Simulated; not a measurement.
# Cl2H2MgO: two geometries relaxed, part 2 of 2

Aim: relax the geometries before and after the reaction (exchange4), and see whether they are two minima and how far apart in energy. Meant to form: Mg1–O5, H4–Cl2; to break: Mg1–Cl2, H4–O5. The start is a guess near the saddle point, from which both ends are pulled out.

RKS r2SCAN/def2-SVP. Earlier steps stand in the parts before.

## 4. Pulling towards end B

Springs on the bonds that form and break draw the guess towards this end; the thresholds are loose.

input.yaml

```yaml
crystal:
  periodic: [false, false, false]
  atoms:
    - { symbol: Mg, position_ang: [-0.2883, -0.9967, -0.698] }
    - { symbol: Cl, position_ang: [0.9031, -0.6205, 1.8498] }
    - { symbol: Cl, position_ang: [-1.5078, -2.4947, -1.5849] }
    - { symbol: H, position_ang: [0.3908, 0.7676, 0.9074] }
    - { symbol: O, position_ang: [-0.0748, 1.3411, -0.1232] }
    - { symbol: H, position_ang: [0.5771, 2.0032, -0.3511] }
basis:
  gaussian: { orbitals: def2-SVP }
hamiltonian:
  xc: r2scan
relax:
  f_tol: 0.15
  max_steps: 25
  restrain:
    - { distance: [0, 4], at: 2.07, k: 30.0 }
    - { distance: [3, 1], at: 1.33, k: 30.0 }
    - { distance: [0, 1], at: 3.73, k: 30.0 }
    - { distance: [3, 4], at: 2.27, k: 30.0 }
output:
  orbitals: {}
```

Launch:

```console
$ dft run input.yaml --threads 2 --pin off --max-ram 3072MiB --backend cpu --events-out ev --progress --plain --runs-dir out
```

The log of the run:

```text
Warning: RAYON_NUM_THREADS=2 ignored (pool sized by the plan → 2); use --threads N
The last accepted step is kept in <dir> (removed where the run ends without a failure and the disk answers)
Engine: dft, aarch64-unknown-linux-gnu
Functional definition: r2SCAN
  parameter k0 = 0.174
  parameter k1 = 0.065
  parameter a1 = 4.9479
  exchange = r2scan_x(k0 = k0, k1 = k1, a1 = a1)
  correlation = r2scan_c
828 factors; their error is unknown
mean field evaluation 1: about -32552.9709 eV, gradient 5.2e1 eV
mean field evaluation 2: about -32511.2360 eV, gradient 1.4e2 eV
mean field evaluation 4: about -32558.0785 eV, gradient 9.3e0 eV
mean field evaluation 8: about -32558.3221 eV, gradient 1.3e-1 eV
mean field evaluation 16: about -32558.2743 eV, gradient 1.7e-5 eV
mean field -32558.27431858 eV, -1196.4945124170 hartree, gradient 1.7e-5 eV, S^2 0.000000; 0 other end points of the search recorded, 0 dependent functions left out
the calculation of the forces begins
reference -32558.27433238 eV, -1196.4945129239 hartree; 28, 28 occupied and 50, 50 virtual orbitals, 828 factors
relax step   1: F+E_penalty+E_count = -32558.27431858 eV  Δ(F+E_penalty+E_count) = +0.000e0 eV  max|allowed force component| = 3.204e0 eV/Å  E_restraint = 31.50911898 eV  max|allowed force component, restraints' pulls added| = 2.931e1 eV/Å  Δτ_max = 0.0000 Å  (27 SCF iters, accepted)
  distance Mg 0 - O 4 = 2.4169 Å
  distance H 3 - Cl 1 = 1.7542 Å
  distance Mg 0 - Cl 1 = 2.8376 Å
  distance H 3 - O 4 = 1.2680 Å
these checks for a lower state are left out or cut short: starts, cluster_reference, orbital_swaps, neighbouring_geometries, increment
828 factors; their error is unknown
mean field -32557.59100748 eV, -1196.4694011970 hartree, gradient 1.2e-5 eV, S^2 0.000000; 0 other end points of the search recorded, 0 dependent functions left out
the calculation of the forces begins
reference -32557.59102169 eV, -1196.4694017194 hartree; 28, 28 occupied and 50, 50 virtual orbitals, 828 factors
relax step   2: F+E_penalty+E_count = -32557.59100748 eV  Δ(F+E_penalty+E_count) = +6.833e-1 eV  max|allowed force component| = 3.370e0 eV/Å  E_restraint = 15.43357731 eV  max|allowed force component, restraints' pulls added| = 2.171e1 eV/Å  Δτ_max = 0.1902 Å  (34 SCF iters, accepted)
  distance Mg 0 - O 4 = 2.3197 Å
  distance H 3 - Cl 1 = 1.5902 Å
  distance Mg 0 - Cl 1 = 3.1089 Å
  distance H 3 - O 4 = 1.5537 Å
these checks for a lower state are left out or cut short: starts, cluster_reference, orbital_swaps, neighbouring_geometries, increment
828 factors; their error is unknown
mean field evaluation 32: about -32557.5007 eV, gradient 1.7e-5 eV
mean field -32557.50072365 eV, -1196.4660833275 hartree, gradient 1.6e-5 eV, S^2 0.000000; 0 other end points of the search recorded, 0 dependent functions left out
the calculation of the forces begins
reference -32557.50073796 eV, -1196.4660838533 hartree; 28, 28 occupied and 50, 50 virtual orbitals, 828 factors
relax step   3: F+E_penalty+E_count = -32557.50072365 eV  Δ(F+E_penalty+E_count) = +9.028e-2 eV  max|allowed force component| = 3.671e0 eV/Å  E_restraint = 5.39203860 eV  max|allowed force component, restraints' pulls added| = 1.209e1 eV/Å  Δτ_max = 0.1949 Å  (34 SCF iters, accepted)
  distance Mg 0 - O 4 = 2.2187 Å
  distance H 3 - Cl 1 = 1.4347 Å
  distance Mg 0 - Cl 1 = 3.3167 Å
  distance H 3 - O 4 = 1.8755 Å
these checks for a lower state are left out or cut short: starts, cluster_reference, orbital_swaps, neighbouring_geometries, increment
828 factors; their error is unknown
mean field -32557.79007105 eV, -1196.4767166483 hartree, gradient 1.3e-5 eV, S^2 0.000000; 0 other end points of the search recorded, 0 dependent functions left out
the calculation of the forces begins
reference -32557.79008534 eV, -1196.4767171734 hartree; 28, 28 occupied and 50, 50 virtual orbitals, 828 factors
relax step   4: F+E_penalty+E_count = -32557.79007105 eV  Δ(F+E_penalty+E_count) = -2.893e-1 eV  max|allowed force component| = 3.024e0 eV/Å  E_restraint = 0.44475167 eV  max|allowed force component, restraints' pulls added| = 3.760e0 eV/Å  Δτ_max = 0.1946 Å  (34 SCF iters, accepted)
  distance Mg 0 - O 4 = 2.0726 Å
  distance H 3 - Cl 1 = 1.3210 Å
  distance Mg 0 - Cl 1 = 3.5815 Å
  distance H 3 - O 4 = 2.1833 Å
these checks for a lower state are left out or cut short: starts, cluster_reference, orbital_swaps, neighbouring_geometries, increment
828 factors; their error is unknown
mean field -32557.98238315 eV, -1196.4837839877 hartree, gradient 8.0e-6 eV, S^2 0.000000; 0 other end points of the search recorded, 0 dependent functions left out
the calculation of the forces begins
reference -32557.98239737 eV, -1196.4837845104 hartree; 28, 28 occupied and 50, 50 virtual orbitals, 828 factors
relax step   5: F+E_penalty+E_count = -32557.98238315 eV  Δ(F+E_penalty+E_count) = -1.923e-1 eV  max|allowed force component| = 2.226e0 eV/Å  E_restraint = 0.08241919 eV  max|allowed force component, restraints' pulls added| = 1.533e0 eV/Å  Δτ_max = 0.1944 Å  (34 SCF iters, accepted)
  distance Mg 0 - O 4 = 1.9986 Å
  distance H 3 - Cl 1 = 1.3126 Å
  distance Mg 0 - Cl 1 = 3.7207 Å
  distance H 3 - O 4 = 2.2689 Å
these checks for a lower state are left out or cut short: starts, cluster_reference, orbital_swaps, neighbouring_geometries, increment
828 factors; their error is unknown
mean field -32558.05943817 eV, -1196.4866157073 hartree, gradient 8.5e-6 eV, S^2 0.000000; 0 other end points of the search recorded, 0 dependent functions left out
the calculation of the forces begins
reference -32558.05945234 eV, -1196.4866162282 hartree; 28, 28 occupied and 50, 50 virtual orbitals, 828 factors
relax step   6: F+E_penalty+E_count = -32558.05943817 eV  Δ(F+E_penalty+E_count) = -7.706e-2 eV  max|allowed force component| = 2.115e0 eV/Å  E_restraint = 0.07935620 eV  max|allowed force component, restraints' pulls added| = 3.157e-1 eV/Å  Δτ_max = 0.2000 Å  (33 SCF iters, accepted)
  distance Mg 0 - O 4 = 1.9984 Å
  distance H 3 - Cl 1 = 1.3210 Å
  distance Mg 0 - Cl 1 = 3.7241 Å
  distance H 3 - O 4 = 2.2635 Å
these checks for a lower state are left out or cut short: starts, cluster_reference, orbital_swaps, neighbouring_geometries, increment
828 factors; their error is unknown
mean field evaluation 64: about -32558.0857 eV, gradient 8.8e-6 eV
mean field -32558.08572102 eV, -1196.4875815844 hartree, gradient 8.7e-6 eV, S^2 0.000000; 0 other end points of the search recorded, 0 dependent functions left out
the calculation of the forces begins
reference -32558.08573512 eV, -1196.4875821024 hartree; 28, 28 occupied and 50, 50 virtual orbitals, 828 factors
relax step   7: F+E_penalty+E_count = -32558.08572102 eV  Δ(F+E_penalty+E_count) = -2.628e-2 eV  max|allowed force component| = 2.175e0 eV/Å  E_restraint = 0.07257600 eV  max|allowed force component, restraints' pulls added| = 3.203e-1 eV/Å  Δτ_max = 0.1831 Å  (34 SCF iters, accepted)
  distance Mg 0 - O 4 = 2.0030 Å
  distance H 3 - Cl 1 = 1.3168 Å
  distance Mg 0 - Cl 1 = 3.7254 Å
  distance H 3 - O 4 = 2.2577 Å
these checks for a lower state are left out or cut short: starts, cluster_reference, orbital_swaps, neighbouring_geometries, increment
828 factors; their error is unknown
mean field -32558.09838643 eV, -1196.4880470296 hartree, gradient 2.6e-5 eV, S^2 0.000000; 0 other end points of the search recorded, 0 dependent functions left out
the calculation of the forces begins
reference -32558.09840049 eV, -1196.4880475462 hartree; 28, 28 occupied and 50, 50 virtual orbitals, 828 factors
relax step   8: F+E_penalty+E_count = -32558.09838643 eV  Δ(F+E_penalty+E_count) = -1.267e-2 eV  max|allowed force component| = 2.390e0 eV/Å  E_restraint = 0.08019407 eV  max|allowed force component, restraints' pulls added| = 3.815e-1 eV/Å  Δτ_max = 0.0585 Å  (29 SCF iters, accepted)
  distance Mg 0 - O 4 = 2.0001 Å
  distance H 3 - Cl 1 = 1.3132 Å
  distance Mg 0 - Cl 1 = 3.7235 Å
  distance H 3 - O 4 = 2.2582 Å
these checks for a lower state are left out or cut short: starts, cluster_reference, orbital_swaps, neighbouring_geometries, increment
828 factors; their error is unknown
mean field -32558.10172641 eV, -1196.4881697716 hartree, gradient 9.4e-6 eV, S^2 0.000000; 0 other end points of the search recorded, 0 dependent functions left out
the calculation of the forces begins
reference -32558.10174046 eV, -1196.4881702878 hartree; 28, 28 occupied and 50, 50 virtual orbitals, 828 factors
relax step   9: F+E_penalty+E_count = -32558.10172641 eV  Δ(F+E_penalty+E_count) = -3.340e-3 eV  max|allowed force component| = 2.329e0 eV/Å  E_restraint = 0.08346535 eV  max|allowed force component, restraints' pulls added| = 3.320e-1 eV/Å  Δτ_max = 0.0254 Å  (29 SCF iters, accepted)
  distance Mg 0 - O 4 = 2.0000 Å
  distance H 3 - Cl 1 = 1.3092 Å
  distance Mg 0 - Cl 1 = 3.7230 Å
  distance H 3 - O 4 = 2.2565 Å
these checks for a lower state are left out or cut short: starts, cluster_reference, orbital_swaps, neighbouring_geometries, increment
828 factors; their error is unknown
mean field -32558.02744429 eV, -1196.4854399540 hartree, gradient 8.2e-6 eV, S^2 0.000000; 0 other end points of the search recorded, 0 dependent functions left out
the calculation of the forces begins
reference -32558.02745816 eV, -1196.4854404638 hartree; 28, 28 occupied and 50, 50 virtual orbitals, 828 factors
relax step  10: F+E_penalty+E_count = -32558.02744429 eV  Δ(F+E_penalty+E_count) = +7.428e-2 eV  max|allowed force component| = 2.037e0 eV/Å  E_restraint = 0.07546983 eV  max|allowed force component, restraints' pulls added| = 1.601e0 eV/Å  Δτ_max = 0.1998 Å  (34 SCF iters, rejected (line search))
  distance Mg 0 - O 4 = 2.0003 Å
  distance H 3 - Cl 1 = 1.3326 Å
  distance Mg 0 - Cl 1 = 3.7226 Å
  distance H 3 - O 4 = 2.2595 Å
these checks for a lower state are left out or cut short: starts, cluster_reference, orbital_swaps, neighbouring_geometries, increment
828 factors; their error is unknown
mean field -32558.10974957 eV, -1196.4884646174 hartree, gradient 1.2e-5 eV, S^2 0.000000; 0 other end points of the search recorded, 0 dependent functions left out
the calculation of the forces begins
reference -32558.10976354 eV, -1196.4884651308 hartree; 28, 28 occupied and 50, 50 virtual orbitals, 828 factors
relax step  11: F+E_penalty+E_count = -32558.10974957 eV  Δ(F+E_penalty+E_count) = -8.023e-3 eV  max|allowed force component| = 2.084e0 eV/Å  E_restraint = 0.08529550 eV  max|allowed force component, restraints' pulls added| = 1.983e-2 eV/Å  Δτ_max = 0.0893 Å  (28 SCF iters, accepted)
  distance Mg 0 - O 4 = 1.9972 Å
  distance H 3 - Cl 1 = 1.3156 Å
  distance Mg 0 - Cl 1 = 3.7233 Å
  distance H 3 - O 4 = 2.2584 Å
these checks for a lower state are left out or cut short: starts, cluster_reference, orbital_swaps, neighbouring_geometries, increment
828 factors; their error is unknown
mean field evaluation 96: about -32558.1439 eV, gradient 1.4e-1 eV
mean field -32558.09532280 eV, -1196.4879344434 hartree, gradient 1.6e-5 eV, S^2 0.000000; 0 other end points of the search recorded, 0 dependent functions left out
the calculation of the forces begins
reference -32558.09533669 eV, -1196.4879349537 hartree; 28, 28 occupied and 50, 50 virtual orbitals, 828 factors
relax step  12: F+E_penalty+E_count = -32558.09532280 eV  Δ(F+E_penalty+E_count) = +1.443e-2 eV  max|allowed force component| = 1.926e0 eV/Å  E_restraint = 0.08354860 eV  max|allowed force component, restraints' pulls added| = 7.966e-1 eV/Å  Δτ_max = 0.0999 Å  (29 SCF iters, rejected (line search))
  distance Mg 0 - O 4 = 1.9969 Å
  distance H 3 - Cl 1 = 1.3229 Å
  distance Mg 0 - Cl 1 = 3.7238 Å
  distance H 3 - O 4 = 2.2585 Å
these checks for a lower state are left out or cut short: starts, cluster_reference, orbital_swaps, neighbouring_geometries, increment
828 factors; their error is unknown
mean field -32558.11050554 eV, -1196.4884923988 hartree, gradient 9.4e-6 eV, S^2 0.000000; 0 other end points of the search recorded, 0 dependent functions left out
the calculation of the forces begins
reference -32558.11051949 eV, -1196.4884929113 hartree; 28, 28 occupied and 50, 50 virtual orbitals, 828 factors
relax step  13: F+E_penalty+E_count = -32558.11050554 eV  Δ(F+E_penalty+E_count) = -7.560e-4 eV  max|allowed force component| = 2.002e0 eV/Å  E_restraint = 0.08562116 eV  max|allowed force component, restraints' pulls added| = 6.608e-2 eV/Å  Δτ_max = 0.0260 Å  (29 SCF iters, accepted)
  distance Mg 0 - O 4 = 1.9970 Å
  distance H 3 - Cl 1 = 1.3162 Å
  distance Mg 0 - Cl 1 = 3.7229 Å
  distance H 3 - O 4 = 2.2584 Å
828 factors; their error is unknown
mean field -32558.11050554 eV, -1196.4884923988 hartree, gradient 9.2e-6 eV, S^2 0.000000; 1 other end points of the search recorded, 0 dependent functions left out
the calculation of the forces begins
reference -32558.11051949 eV, -1196.4884929113 hartree; 28, 28 occupied and 50, 50 virtual orbitals, 828 factors
Total energy: -32558.11051949 eV, -1196.4884929113 hartree
Atom 0 at    -0.643324    -0.607154    -0.972435 Å, force     0.745401     1.969226     0.893545 eV/Å
Atom 1 at     0.970910    -0.524665     2.381233 Å, force    -0.146972     0.362082    -0.436490 eV/Å
Atom 2 at    -1.413509    -2.488671    -1.811466 Å, force    -0.000252     0.002024    -0.000165 eV/Å
Atom 3 at     0.829065     0.562901     1.653543 Å, force    -0.077526    -0.268408    -0.056546 eV/Å
Atom 4 at    -0.046765     1.187841    -0.332120 Å, force    -0.477785    -2.002064    -0.463279 eV/Å
Atom 5 at     0.303723     1.869748    -0.918755 Å, force    -0.042866    -0.062860     0.062935 eV/Å
Dipole moment:     0.129845     0.459483    -0.258211 e Å
```

It took 37 s on 2 threads of Arm Neoverse V1, shared host; peak memory 0.16 GiB.

The steps of the relaxation:

| step | energy from step 1 (eV) | largest force component (eV/Å) |
| --- | --- | --- |
| 1 | 0.0000 | 3.2035 |
| 2 | 0.6833 | 3.3702 |
| 3 | 0.7736 | 3.6715 |
| 4 | 0.4842 | 3.0242 |
| 5 | 0.2919 | 2.2262 |
| 6 | 0.2149 | 2.1153 |
| 7 | 0.1886 | 2.1754 |
| 8 | 0.1759 | 2.3904 |
| 9 | 0.1726 | 2.3293 |
| 10x | 0.2469 | 2.0367 |
| 11 | 0.1646 | 2.0836 |
| 12x | 0.1790 | 1.9260 |
| 13 | 0.1638 | 2.0021 |

Step 1 is the start. 2 steps were tried and not accepted (marked x). Energies and forces in the table leave out the springs, which the log lists apart; the run stops on the force with the springs' pull added.

After: Bond lengths: Mg1–Cl3 2.199 Å, Cl2–H4 1.316 Å, Mg1–O5 1.997 Å, O5–H6 0.965 Å. Angles: Cl3–Mg1–O5 174.8°, Mg1–O5–H6 123.3°.

Pairs that crossed the distance rule for bonds on the way: came closer Cl2–H4; moved apart Mg1–Cl2.

## 5. Relaxing end B

It starts where the restrained run ended.

input.yaml

```yaml
crystal:
  periodic: [false, false, false]
  atoms:
    - { symbol: Mg, position_ang: [-0.643324, -0.607154, -0.972435] }
    - { symbol: Cl, position_ang: [0.97091, -0.524665, 2.381233] }
    - { symbol: Cl, position_ang: [-1.413509, -2.488671, -1.811466] }
    - { symbol: H, position_ang: [0.829065, 0.562901, 1.653543] }
    - { symbol: O, position_ang: [-0.046765, 1.187841, -0.33212] }
    - { symbol: H, position_ang: [0.303723, 1.869748, -0.918755] }
basis:
  gaussian: { orbitals: def2-SVP }
hamiltonian:
  xc: r2scan
relax:
  f_tol: 0.03
  max_steps: 50
```

Launch:

```console
$ dft run input.yaml --threads 2 --pin off --max-ram 3072MiB --backend cpu --events-out ev --progress --plain --runs-dir out
```

The log of the run (excerpt; [...] marks lines left out):

```text
Warning: RAYON_NUM_THREADS=2 ignored (pool sized by the plan → 2); use --threads N
[...]
Functional definition: r2SCAN
[...]
828 factors; their error is unknown
[...]
mean field -32558.11050212 eV, -1196.4884922731 hartree, gradient 2.3e-5 eV, S^2 0.000000; 0 other end points of the search recorded, 0 dependent functions left out
[...]
reference -32558.11051602 eV, -1196.4884927837 hartree; 28, 28 occupied and 50, 50 virtual orbitals, 828 factors
relax step   1: F+E_penalty+E_count = -32558.11050212 eV  Δ(F+E_penalty+E_count) = +0.000e0 eV  max|allowed force component| = 2.002e0 eV/Å  Δτ_max = 0.0000 Å  (27 SCF iters, accepted)
[...]
relax step   5: F+E_penalty+E_count = -32559.10109296 eV  Δ(F+E_penalty+E_count) = -2.299e-1 eV  max|allowed force component| = 9.298e-1 eV/Å  Δτ_max = 0.1950 Å  (34 SCF iters, accepted)
[...]
828 factors; their error is unknown
[...]
mean field -32560.14624312 eV, -1196.5633043748 hartree, gradient 9.4e-6 eV, S^2 0.000000; 1 other end points of the search recorded, 0 dependent functions left out
[...]
reference -32560.14625833 eV, -1196.5633049337 hartree; 28, 28 occupied and 50, 50 virtual orbitals, 828 factors
Total energy: -32560.14625833 eV, -1196.5633049337 hartree
Atom 0 at    -0.206683    -1.012375     0.162578 Å, force     0.000171     0.000072     0.000296 eV/Å
Atom 1 at     0.585322    -1.323213     2.220412 Å, force    -0.000252    -0.000511     0.000072 eV/Å
Atom 2 at    -1.183496    -1.614167    -1.745584 Å, force    -0.000041    -0.000274    -0.000194 eV/Å
Atom 3 at     0.624311     1.546280     0.478109 Å, force     0.000363     0.000433    -0.000240 eV/Å
Atom 4 at     0.193984     0.954420    -0.155067 Å, force     0.000181     0.000338     0.000157 eV/Å
Atom 5 at    -0.013339     1.449054    -0.960448 Å, force    -0.000423    -0.000058    -0.000091 eV/Å
Dipole moment:     0.245913     1.207846    -0.195476 e Å
```

Wall time 53 s (2 threads of Arm Neoverse V1, shared host); peak memory 0.17 GiB.

Step by step:

| step | energy from step 1 (eV) | largest force component (eV/Å) |
| --- | --- | --- |
| 1 | 0.0000 | 2.0019 |
| 2 | -0.3499 | 0.7365 |
| 3 | -0.5503 | 0.9836 |
| 4 | -0.7607 | 1.4234 |
| 5 | -0.9906 | 0.9298 |
| 6 | -1.2459 | 1.0533 |
| 7 | -1.5312 | 1.1674 |
| 8 | -1.7731 | 2.6113 |
| 9 | -1.9144 | 0.9220 |
| 10 | -1.9397 | 1.2097 |
| 11 | -1.9898 | 0.1952 |
| 12 | -1.9991 | 0.3561 |
| 13 | -2.0192 | 0.2585 |
| 14 | -2.0293 | 0.2274 |
| 15 | -2.0332 | 0.1365 |
| 16 | -2.0351 | 0.0151 |
| 17 | -2.0355 | 0.0908 |
| 18 | -2.0357 | 0.0310 |
| 19 | -2.0357 | 0.0005 |

Step 1 is the start.

After: Bond lengths: Mg1–Cl2 2.227 Å, Mg1–Cl3 2.227 Å, Mg1–O5 2.032 Å, H4–O5 0.968 Å, O5–H6 0.968 Å. Angles: Cl2–Mg1–Cl3 155.5°, Cl2–Mg1–O5 102.1°, Cl3–Mg1–O5 102.4°, Mg1–O5–H4 125.3°, Mg1–O5–H6 125.6°, H4–O5–H6 109.1°.

Pairs that crossed the distance rule for bonds on the way: came closer Mg1–Cl2, H4–O5; moved apart Cl2–H4.

## 6. Outcome

This closing draws on all 2 parts.

| quantity | value |
| --- | --- |
| end A | 14 moves, 1.079 eV lower |
| end B | 18 moves, 2.036 eV lower |
| largest difference between the ends | 0.01 Å |
| end B relative to end A | -0.000 eV |

What this shows: Both starts fell into the same minimum (no atom differs by more than 0.01 Å), so from this start no second minimum was found and no band was run; another arrangement could still be one.
